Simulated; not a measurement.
# 12 N2 in a periodic box: molecular dynamics

Purpose: to see how the packed molecules move, order and perhaps react. The start is relaxed first. Runs: 290 steps of 1 fs under a Langevin thermostat at 300 K; 300 steps of 1 fs under a Langevin thermostat and barostat at 300 K and 1 GPa. The molecules were packed at random to 0.891 g/cm³.

Method: DFT PBE+D3(BJ), plane waves, PAW, scalar-relativistic, no spin polarisation.

**1. The starting structure**

The cell holds 24 atoms (N24): a = 8.556 Å, b = 8.556 Å, c = 8.556 Å, α = 90.00°, β = 90.00°, γ = 90.00°.

Coordinates:

```
N
1.0
     8.55626    0.00000    0.00000
     0.00000    8.55626    0.00000
     0.00000    0.00000    8.55626
N
24
Direct
  0.01220 0.82500 0.74284
  0.96084 0.86571 0.62819
  0.31855 0.38620 0.78038
  0.22370 0.40141 0.68975
  0.70078 0.35294 0.53159
  0.69773 0.42510 0.42102
  0.71459 0.10753 0.21326
  0.71201 0.10501 0.08124
  0.27593 0.95846 0.86348
  0.26943 0.07771 0.80711
  0.78861 0.64283 0.23576
  0.91323 0.65368 0.19342
  0.44817 0.47406 0.09947
  0.47371 0.35152 0.05738
  0.17611 0.19106 0.21503
  0.17114 0.14198 0.09252
  0.32226 0.74793 0.41868
  0.40030 0.83834 0.36231
  0.22193 0.00263 0.53785
  0.28705 0.11701 0.52710
  0.80125 0.03620 0.80139
  0.70767 0.11218 0.74744
  0.49494 0.72592 0.75422
  0.54273 0.78860 0.64825
```

**2. Preparing the start**

File input.yaml:

```yaml
accuracy: low
crystal:
  lattice:
    - [8.556259, 0.0, 0.0]
    - [0.0, 8.556259, 0.0]
    - [0.0, 0.0, 8.556259]
  atoms:
    - { symbol: "N", position: [1.0121981, 0.8249961, 0.7428415] }
    - { symbol: "N", position: [0.9608405, 0.8657125, 0.6281869] }
    - { symbol: "N", position: [0.3185475, 0.3862037, 0.7803814] }
    - { symbol: "N", position: [0.2236959, 0.4014063, 0.6897549] }
    - { symbol: "N", position: [0.7007841, 0.352941, 0.5315869] }
    - { symbol: "N", position: [0.6977275, 0.4251048, 0.4210242] }
    - { symbol: "N", position: [0.7145943, 0.1075325, 0.2132561] }
    - { symbol: "N", position: [0.7120138, 0.1050055, 0.0812408] }
    - { symbol: "N", position: [0.2759287, -0.0415416, 0.8634778] }
    - { symbol: "N", position: [0.2694284, 0.0777101, 0.8071053] }
    - { symbol: "N", position: [0.7886071, 0.6428274, 0.2357551] }
    - { symbol: "N", position: [0.9132298, 0.6536839, 0.1934183] }
    - { symbol: "N", position: [0.4481748, 0.474061, 0.0994729] }
    - { symbol: "N", position: [0.4737139, 0.3515187, 0.0573752] }
    - { symbol: "N", position: [0.1761101, 0.1910565, 0.2150333] }
    - { symbol: "N", position: [0.1711425, 0.1419845, 0.0925247] }
    - { symbol: "N", position: [0.3222569, 0.7479329, 0.4186768] }
    - { symbol: "N", position: [0.4002957, 0.8383415, 0.3623091] }
    - { symbol: "N", position: [0.2219269, 0.0026297, 0.5378527] }
    - { symbol: "N", position: [0.2870547, 0.1170144, 0.5271008] }
    - { symbol: "N", position: [0.8012493, 0.0361981, 0.8013935] }
    - { symbol: "N", position: [0.7076728, 0.1121829, 0.7474414] }
    - { symbol: "N", position: [0.4949414, 0.7259246, 0.7542171] }
    - { symbol: "N", position: [0.5427329, 0.7886036, 0.6482529] }
basis:
  ecutwfc: 420.0
kpoints:
  mp_grid: { grid: [1, 1, 1] }
hamiltonian:
  xc: pbe
  dispersion: d3bj
scf:
  occupations: { method: fermi_dirac, width: 0.02 }
  lower_state_search: "off"
relax:
  f_tol: 0.3
  max_steps: 15
  adjacent_minimum: "off"
```

Command:

```console
dft run input.yaml --threads 1 --pin off --max-ram 3072MiB --backend cpu --events-out ev --progress --plain --runs-dir out
```

What it wrote, cut to the lines that bear on the results:

```text
Warning: RAYON_NUM_THREADS=1 ignored (pool sized by the plan → 1); use --threads N
[...]
Pseudopotentials: kind: paw
Pseudopotential: N, paw, valence charge 5, recommended cutoff 420 eV (normal), N.paw
Functional definition: PBE
[...]
Crystal: 24 atoms, lattice volume = 626.400 Å³
Basis set: ecut = 420 eV, 12197 PW (Γ), exchange–correlation on 120×120×120 points (8 copies of the dense FFT grid, shifted against one another)
Bands: 84, of which v1, the nominal top of the filled ones, is band 60 counted from 1 (59 counted from 0)
Symmetry: 1 space group operations
Space group: P1 (ITA 1), of the structure as read, at distance tolerance 8.6e-5 Å
k-points: 1
[...]
SCF iter   1: F=—  HF=-9214.236247 eV  |F-HF|=—  |Δ(HF+E_count)|=         —  Δρ=4.32e-3  dr2=1.08e-1  ethr=1.77e-3  ⟨swp⟩=6.0  Hψ=350  notcnv=0  defer=1
[...]
relax step   1: F+E_penalty+E_count = -9214.33983327 eV  Δ(F+E_penalty+E_count) = +0.000e0 eV  max|allowed force component| = 4.204e0 eV/Å  Δτ_max = 0.0000 Å  (6 SCF iters, dr2 threshold 1.00e-4 eV, accepted)
[...]
relax step   2: F+E_penalty+E_count = -9216.08957381 eV  Δ(F+E_penalty+E_count) = -1.750e0 eV  max|allowed force component| = 1.386e0 eV/Å  Δτ_max = 0.1934 Å  (7 SCF iters, dr2 threshold 1.00e-4 eV, accepted)
[...]
relax step   3: F+E_penalty+E_count = -9216.59583330 eV  Δ(F+E_penalty+E_count) = -5.063e-1 eV  max|allowed force component| = 2.839e0 eV/Å  Δτ_max = 0.1969 Å  (7 SCF iters, dr2 threshold 1.00e-4 eV, accepted)
[...]
SCF iter   1: F=—  HF=-9217.470274 eV  |F-HF|=—  |Δ(HF+E_count)|=         —  Δρ=3.34e-2  dr2=2.24e0  ethr=1.84e-3  ⟨swp⟩=1.0  Hψ=344  notcnv=0  defer=4
```

**3. More of the same log: start relaxed**

The log, continued:

```text
preconditioner: auto → Resta (q_TF=auto, 2.071 Å⁻¹)  ε∞=2.6  [insulator: Δε(μ)=7.323 eV  Ē_g=13.008 eV  σ=0.020 eV  W_gap=1.00  n_scr=80 (ndim 8)  ℏωp=16.3 eV  f_vac=0.371  D(μ)=0.00/eV (n_scr^D=0)  ε∞_Penn≈2.6]
SCF iter   2: F=—  HF=-9216.976387 eV  |F-HF|=—  |Δ(HF+E_count)|=   4.94e-1  Δρ=1.50e-2  dr2=3.90e-1  ethr=1.84e-3  ⟨swp⟩=2.0  Hψ=124  notcnv=0  defer=4
SCF iter   3: F=—  HF=-9216.984926 eV  |F-HF|=—  |Δ(HF+E_count)|=   8.54e-3  Δρ=7.11e-3  dr2=2.72e-1  ethr=3.25e-4  ⟨swp⟩=3.0  Hψ=140  notcnv=0  defer=16
[...]
relax step   4: F+E_penalty+E_count = -9216.93680300 eV  Δ(F+E_penalty+E_count) = -3.410e-1 eV  max|allowed force component| = 2.035e0 eV/Å  Δτ_max = 0.2000 Å  (7 SCF iters, dr2 threshold 1.00e-4 eV, accepted)
preconditioner: auto → Resta (q_TF=auto, 2.071 Å⁻¹)  ε∞=2.6  [insulator: Δε(μ)=7.432 eV  Ē_g=13.023 eV  σ=0.020 eV  W_gap=1.00  n_scr=80 (ndim 8)  ℏωp=16.3 eV  f_vac=0.362  D(μ)=0.00/eV (n_scr^D=0)  ε∞_Penn≈2.6]
relax step   5: F+E_penalty+E_count = -9217.16416454 eV  Δ(F+E_penalty+E_count) = -2.274e-1 eV  max|allowed force component| = 1.259e0 eV/Å  Δτ_max = 0.2000 Å  (7 SCF iters, dr2 threshold 1.00e-4 eV, accepted)
preconditioner: auto → Resta (q_TF=auto, 2.071 Å⁻¹)  ε∞=2.6  [insulator: Δε(μ)=7.514 eV  Ē_g=13.036 eV  σ=0.020 eV  W_gap=1.00  n_scr=80 (ndim 8)  ℏωp=16.3 eV  f_vac=0.356  D(μ)=0.00/eV (n_scr^D=0)  ε∞_Penn≈2.6]
relax step   6: F+E_penalty+E_count = -9217.28997241 eV  Δ(F+E_penalty+E_count) = -1.258e-1 eV  max|allowed force component| = 6.132e-1 eV/Å  Δτ_max = 0.2000 Å  (7 SCF iters, dr2 threshold 1.00e-4 eV, accepted)
preconditioner: auto → Resta (q_TF=auto, 2.071 Å⁻¹)  ε∞=2.6  [insulator: Δε(μ)=7.556 eV  Ē_g=13.049 eV  σ=0.020 eV  W_gap=1.00  n_scr=80 (ndim 8)  ℏωp=16.3 eV  f_vac=0.352  D(μ)=0.00/eV (n_scr^D=0)  ε∞_Penn≈2.6]
relax step   7: F+E_penalty+E_count = -9217.37525905 eV  Δ(F+E_penalty+E_count) = -8.529e-2 eV  max|allowed force component| = 3.152e-1 eV/Å  Δτ_max = 0.2000 Å  (11 SCF iters, accepted)
preconditioner: auto → Resta (q_TF=auto, 2.071 Å⁻¹)  ε∞=2.6  [insulator: Δε(μ)=7.542 eV  Ē_g=13.003 eV  σ=0.020 eV  W_gap=1.00  n_scr=80 (ndim 8)  ℏωp=16.3 eV  f_vac=0.348  D(μ)=0.00/eV (n_scr^D=0)  ε∞_Penn≈2.6]
relax step   8: F+E_penalty+E_count = -9217.41497712 eV  Δ(F+E_penalty+E_count) = -3.972e-2 eV  max|allowed force component| = 1.669e0 eV/Å  Δτ_max = 0.1945 Å  (10 SCF iters, accepted)
preconditioner: auto → Resta (q_TF=auto, 2.071 Å⁻¹)  ε∞=2.5  [insulator: Δε(μ)=7.596 eV  Ē_g=13.060 eV  σ=0.020 eV  W_gap=1.00  n_scr=80 (ndim 8)  ℏωp=16.3 eV  f_vac=0.345  D(μ)=0.00/eV (n_scr^D=0)  ε∞_Penn≈2.5]
relax step   9: F+E_penalty+E_count = -9217.47329443 eV  Δ(F+E_penalty+E_count) = -5.832e-2 eV  max|allowed force component| = 4.042e-2 eV/Å  Δτ_max = 0.1696 Å  (7 SCF iters, dr2 threshold 1.00e-4 eV, accepted)
preconditioner: auto → Resta (q_TF=auto, 2.071 Å⁻¹)  ε∞=2.6  [insulator: Δε(μ)=7.560 eV  Ē_g=13.032 eV  σ=0.020 eV  W_gap=1.00  n_scr=80 (ndim 8)  ℏωp=16.3 eV  f_vac=0.345  D(μ)=0.00/eV (n_scr^D=0)  ε∞_Penn≈2.6]
relax step  10: F+E_penalty+E_count = -9217.47329985 eV  Δ(F+E_penalty+E_count) = -5.416e-6 eV  max|allowed force component| = 4.089e-2 eV/Å  Δτ_max = 0.0000 Å  (4 SCF iters, accepted)
Free energy (F): -9217.473300 eV
Harris-Foulkes:  -9217.473300 eV  (|F-HF|=3.71e-8)
Internal energy: -9217.473300 eV  (E = F + TS)
E sigma→0 (E₀):  -9217.473300 eV
Fermi energy:    -2.402065 eV
--- Per-component energies (eV) ---
  E_band       = -1344.084931
  E_kinetic    = 3008.348614
  E_local      = -9635.772320  (includes V_loc(G=0)·N_el)
  E_nonlocal   = 1151.836577
  E_hartree    = 3170.921976
  E_xc         = -1381.896724
  E_vxc        = -1747.810834  (∫ρ·V_xc dr)
  E_paw        = -3056.032177  (= ΣΔE_a)
  E_vpaw       = -462.532141  (= ΣTr[D̂ρ^β])
[...]
  E_aug_tail   = 0.002079  (compensation charges beyond the density's cutoff)
  E_ewald      = -2473.795407
  E_disp       = -1.085918  (pairwise vdW)
  E_smearing   = -0.000000  (= −TS)
  E_closure    = 0.000000  (closes the sum)
  Σ components = -9217.473300   (vs F -9217.473300, Δ=0.00e0)
--- Forces (eV/Å), atoms counted from 1 ---
  atom   1  N     -0.00068714     0.00406190     0.00408941
  atom   2  N      0.00111038     0.00272729    -0.02504923
  atom   3  N      0.00769439     0.01155852     0.00061734
  atom   4  N     -0.02144900    -0.00897075     0.00520168
  atom   5  N     -0.00679065     0.00500424    -0.03461380
  atom   6  N      0.01729633    -0.00022364     0.02375185
  atom   7  N      0.00224972    -0.00900512     0.00994919
  atom   8  N     -0.00176735    -0.01180342     0.00780538
  atom   9  N     -0.00061798     0.01309342    -0.00866050
  atom  10  N     -0.00733862    -0.01279273     0.01969394
  atom  11  N     -0.02677827    -0.00360116     0.00109684
  atom  12  N      0.03261350     0.00156027    -0.02477437
  atom  13  N     -0.00105479    -0.02369655    -0.00758395
  atom  14  N      0.00768903     0.01540402    -0.00328287
  atom  15  N     -0.00476602     0.00413798     0.00493605
  atom  16  N     -0.01176697     0.00420336     0.00668919
  atom  17  N     -0.02029727    -0.04089562     0.02229359
  atom  18  N      0.01142321     0.02804328    -0.02050368
  atom  19  N     -0.01278823    -0.01379747     0.01024386
  atom  20  N      0.03006622     0.02001681    -0.00963335
  atom  21  N      0.03752803     0.00429096     0.01187860
  atom  22  N     -0.03655191     0.00966524    -0.01023806
  atom  23  N      0.01815002    -0.00549096     0.02122863
  atom  24  N     -0.01310892     0.00645544    -0.00523798
  max |Σ_I F_I| component: 1.02e-4 eV/Å
--- Relaxed structure (10 steps of the walk, 10 accepted, 0 SCFs on fresh bases) ---
  F+E_penalty+E_count = -9217.47329985 eV   max|allowed force component| = 4.089e-2 eV/Å
  atoms:
    - { symbol: N, position: [0.9843311398761571, 0.7712007879783929, 0.6983506062750225] }
    - { symbol: N, position: [0.9751184060536959, 0.7842472043265991, 0.5705596278587124] }
    - { symbol: N, position: [0.25189094452535177, 0.4458124849750467, 0.7385626033014531] }
    - { symbol: N, position: [0.13473191868213494, 0.4055727980666902, 0.7033979138275791] }
    - { symbol: N, position: [0.7362298992356416, 0.43387702136925343, 0.5406430700753505] }
    - { symbol: N, position: [0.7057611671588117, 0.41222472424532197, 0.41737454168651994] }
    - { symbol: N, position: [0.7109836580302994, 0.03996443404024015, 0.29435247210931964] }
    - { symbol: N, position: [0.6712282029530464, 0.014735929671550326, 0.17448053342128475] }
    - { symbol: N, position: [0.2752138848002391, -0.07776874738231947, 0.9432846003707379] }
    - { symbol: N, position: [0.2891340327440066, 0.04205543804067378, 0.8981049729475747] }
    - { symbol: N, position: [0.848779090552431, 0.6740684602498188, 0.16084791546887026] }
    - { symbol: N, position: [0.9724210878290743, 0.6640338531423352, 0.12624021684269465] }
    - { symbol: N, position: [0.46746663458109516, 0.466297359863445, 0.07669206626359484] }
    - { symbol: N, position: [0.5066604893457326, 0.345063658512117, 0.057947926174075154] }
    - { symbol: N, position: [0.09331297295733845, 0.3054440247447581, 0.22747664084792393] }
    - { symbol: N, position: [0.0451907100880075, 0.23150734737905165, 0.13361924891943638] }
    - { symbol: N, position: [0.3109489138535728, 0.665974709303948, 0.3733831886914121] }
    - { symbol: N, position: [0.3548768047088354, 0.7666637172649637, 0.30627467310928524] }
    - { symbol: N, position: [0.28773973542419456, 0.0725904923174012, 0.5139064090068046] }
    - { symbol: N, position: [0.3718116478377542, 0.15943095665023477, 0.46954903579816026] }
    - { symbol: N, position: [0.8172627003478397, 0.11128688059806682, 0.7990672536306473] }
    - { symbol: N, position: [0.6931932453949702, 0.12137464266766, 0.7661155756547569] }
    - { symbol: N, position: [0.5795332945673847, 0.7068212249252773, 0.7849559695032079] }
    - { symbol: N, position: [0.5510470184523854, 0.7665511970494729, 0.6744925382155753] }
```

Run time: 61 s. Hardware: 1 thread of Arm Neoverse N1, shared host; peak memory 0.49 GiB.

Step by step:

```
step  energy from step 1 (eV/cell)  largest force component (eV/Å)
   1                        0.0000                          4.2039
   2                       -1.7497                          1.3858
   3                       -2.2560                          2.8391
   4                       -2.5970                          2.0353
   5                       -2.8243                          1.2590
   6                       -2.9501                          0.6132
   7                       -3.0354                          0.3152
   8                       -3.0751                          1.6693
   9                       -3.1335                          0.0404
  10                       -3.1335                          0.0409
```

Step 1 is the start. Step 10 solves the same geometry again.

Largest move: N16, 1.37 Å.

**4. Run 1**

290 steps of 1 fs under a Langevin thermostat at 300 K, from the relaxed start.

File input.yaml:

```yaml
accuracy: low
crystal:
  lattice:
    - [8.556259, 0.0, 0.0]
    - [0.0, 8.556259, 0.0]
    - [0.0, 0.0, 8.556259]
  atoms:
    - { symbol: "N", position: [0.98433114, 0.77120079, 0.69835061] }
    - { symbol: "N", position: [0.97511841, 0.7842472, 0.57055963] }
    - { symbol: "N", position: [0.25189094, 0.44581248, 0.7385626] }
    - { symbol: "N", position: [0.13473192, 0.4055728, 0.70339791] }
    - { symbol: "N", position: [0.7362299, 0.43387702, 0.54064307] }
    - { symbol: "N", position: [0.70576117, 0.41222472, 0.41737454] }
    - { symbol: "N", position: [0.71098366, 0.03996443, 0.29435247] }
    - { symbol: "N", position: [0.6712282, 0.01473593, 0.17448053] }
    - { symbol: "N", position: [0.27521388, -0.07776875, 0.9432846] }
    - { symbol: "N", position: [0.28913403, 0.04205544, 0.89810497] }
    - { symbol: "N", position: [0.84877909, 0.67406846, 0.16084792] }
    - { symbol: "N", position: [0.97242109, 0.66403385, 0.12624022] }
    - { symbol: "N", position: [0.46746663, 0.46629736, 0.07669207] }
    - { symbol: "N", position: [0.50666049, 0.34506366, 0.05794793] }
    - { symbol: "N", position: [0.09331297, 0.30544402, 0.22747664] }
    - { symbol: "N", position: [0.04519071, 0.23150735, 0.13361925] }
    - { symbol: "N", position: [0.31094891, 0.66597471, 0.37338319] }
    - { symbol: "N", position: [0.3548768, 0.76666372, 0.30627467] }
    - { symbol: "N", position: [0.28773974, 0.07259049, 0.51390641] }
    - { symbol: "N", position: [0.37181165, 0.15943096, 0.46954904] }
    - { symbol: "N", position: [0.8172627, 0.11128688, 0.79906725] }
    - { symbol: "N", position: [0.69319325, 0.12137464, 0.76611558] }
    - { symbol: "N", position: [0.57953329, 0.70682122, 0.78495597] }
    - { symbol: "N", position: [0.55104702, 0.7665512, 0.67449254] }
basis:
  ecutwfc: 420.0
kpoints:
  mp_grid: { grid: [1, 1, 1] }
hamiltonian:
  xc: pbe
  dispersion: d3bj
scf:
  occupations: { method: fermi_dirac, width: 0.02 }
  lower_state_search: "off"
md:
  timestep: 1
  n_steps: 290
  ensemble: nvt_langevin
  temperature: 300.0
  initial_velocities: maxwell_boltzmann
  seed: 708159
  friction: 0.02
```

Command:

```console
dft run input.yaml --threads 1 --pin off --max-ram 3072MiB --backend cpu --events-out ev --progress --plain --runs-dir out
```

What it wrote, cut to the lines that bear on the results:

```text
Warning: md: disabling space-group detection — thermal motion breaks the input geometry's symmetry, so no spatial operation reduces the k-mesh or symmetrises the density; time reversal is kept, so that k and −k are solved as one point where they differ and the mesh holds both, and exact [...]
Warning: RAYON_NUM_THREADS=1 ignored (pool sized by the plan → 1); use --threads N
[...]
[... 3 set-up lines as earlier in the session ...]
[...]
Crystal: 24 atoms, lattice volume = 626.400 Å³
[...]
md step     0: t =     0.00 fs  T =   287.5 K  F+E_penalty+E_count = -9217.47329985 eV  E_kin = 0.891894 eV  (9 SCF iters)
[...]
md step     2: t =     2.00 fs  T =   235.4 K  F+E_penalty+E_count = -9217.28841633 eV  E_kin = 0.730393 eV  (9 SCF iters)
[...]
md step     4: t =     4.00 fs  T =   213.4 K  F+E_penalty+E_count = -9217.20658979 eV  E_kin = 0.662031 eV  (9 SCF iters)
[...]
md step     6: t =     6.00 fs  T =   282.0 K  F+E_penalty+E_count = -9217.40840189 eV  E_kin = 0.874850 eV  (7 SCF iters)
md step     7: t =     7.00 fs  T =   273.2 K  F+E_penalty+E_count = -9217.44582418 eV  E_kin = 0.847392 eV  (7 SCF iters)
md step     8: t =     8.00 fs  T =   244.0 K  F+E_penalty+E_count = -9217.41156936 eV  E_kin = 0.757039 eV  (7 SCF iters)
```

**5. More of the same log: dynamics from the start**

Output, continued, cut to the lines that bear on the results:

```text
md step     9: t =     9.00 fs  T =   208.2 K  F+E_penalty+E_count = -9217.34408950 eV  E_kin = 0.646014 eV  (7 SCF iters)
[...]
md step    25: t =    25.00 fs  T =   215.1 K  F+E_penalty+E_count = -9217.29040838 eV  E_kin = 0.667275 eV  (7 SCF iters)
[...]
md step    41: t =    41.00 fs  T =   229.9 K  F+E_penalty+E_count = -9217.29744556 eV  E_kin = 0.713052 eV  (6 SCF iters)
[...]
  atom   3  N     -1.47864288     0.47387436    -1.21213970
  atom   4  N      1.41678446    -0.31948546     1.36357393
  atom   5  N      2.95841761     0.11626802    -0.71223077
  atom   6  N     -3.03959872    -0.10755087     0.75602649
  atom   7  N     -0.13674814     0.18354373     0.05248802
  atom   8  N      0.20331723    -0.09977556    -0.06457425
[...]
--- Band table (eV) ---
[...]
--- MD trajectory: 290 steps, t = 0.0 → 290.0 fs ---
  final state: T = 233.6 K   F+E_penalty+E_count = -9217.15396239 eV   E_kin = 0.724759 eV
```

Wall time 29 min (1 thread of Arm Neoverse N1, shared host); peak memory 0.53 GiB.

**6. What the atoms did**

The trajectory, every 15 steps (energies from step 0); msd is the mean square displacement from the start, the centre of mass held:

```
time (fs)  T (K)  potential energy change (meV/atom)  msd N (Å²)
      0.0    288                                 0.0       0.000
     15.0    241                                 4.7       0.007
     30.0    216                                 6.1       0.025
     45.0    219                                11.5       0.049
     60.0    208                                13.9       0.073
     75.0    241                                19.1       0.096
     90.0    182                                18.5       0.115
    105.0    307                                17.2       0.131
    120.0    312                                17.6       0.150
    135.0    302                                18.8       0.180
    150.0    328                                18.2       0.214
    165.0    323                                18.7       0.241
    180.0    340                                23.9       0.273
    195.0    335                                22.0       0.311
    210.0    345                                25.2       0.355
    225.0    329                                22.8       0.392
    240.0    270                                19.3       0.418
    255.0    248                                16.0       0.438
    270.0    233                                13.6       0.451
    285.0    273                                13.7       0.470
    290.0    234                                13.3       0.474
```

time (fs), T (K) and a bar:
```
      0.0        288 #################
     13.0        265 #############
     25.0        215 ######
     38.0        208 #####
     50.0        216 ######
     63.0        226 ########
     76.0        228 ########
     88.0        176 
    101.0        284 ################
    113.0        276 ###############
    126.0        281 ################
    139.0        291 #################
    151.0        350 ###########################
    164.0        304 ###################
    177.0        350 ##########################
    189.0        313 #####################
    202.0        289 #################
    214.0        345 ##########################
    227.0        373 ##############################
    240.0        270 ##############
    252.0        252 ############
    265.0        282 ################
    277.0        257 ############
    290.0        234 #########
```

Pair distribution over the second half of the run:

```
r (Å)  g N–N
 0.68   0.00
 0.84   0.00
 1.00   5.24
 1.16   6.22
 1.32   0.00
 1.48   0.00
 1.64   0.00
 1.80   0.00
 1.96   0.00
 2.12   0.00
 2.28   0.00
 2.44   0.00
 2.60   0.00
 2.76   0.11
 2.92   0.43
 3.08   0.78
 3.24   1.02
 3.40   1.36
 3.56   1.36
 3.72   1.41
 3.88   1.78
 4.04   2.07
 4.20   1.65
```

First peaks of g(r) (not always the tallest), and, where a minimum follows, the mean number of second-named atoms round a first-named one up to the next minimum:

| pair | peak (Å) | height | minimum (Å) | neighbours |
| --- | --- | --- | --- | --- |
| N–N | 1.08 | 11.0 | 1.32 | 1.0 |

(Part 1 of 2 ends here.)
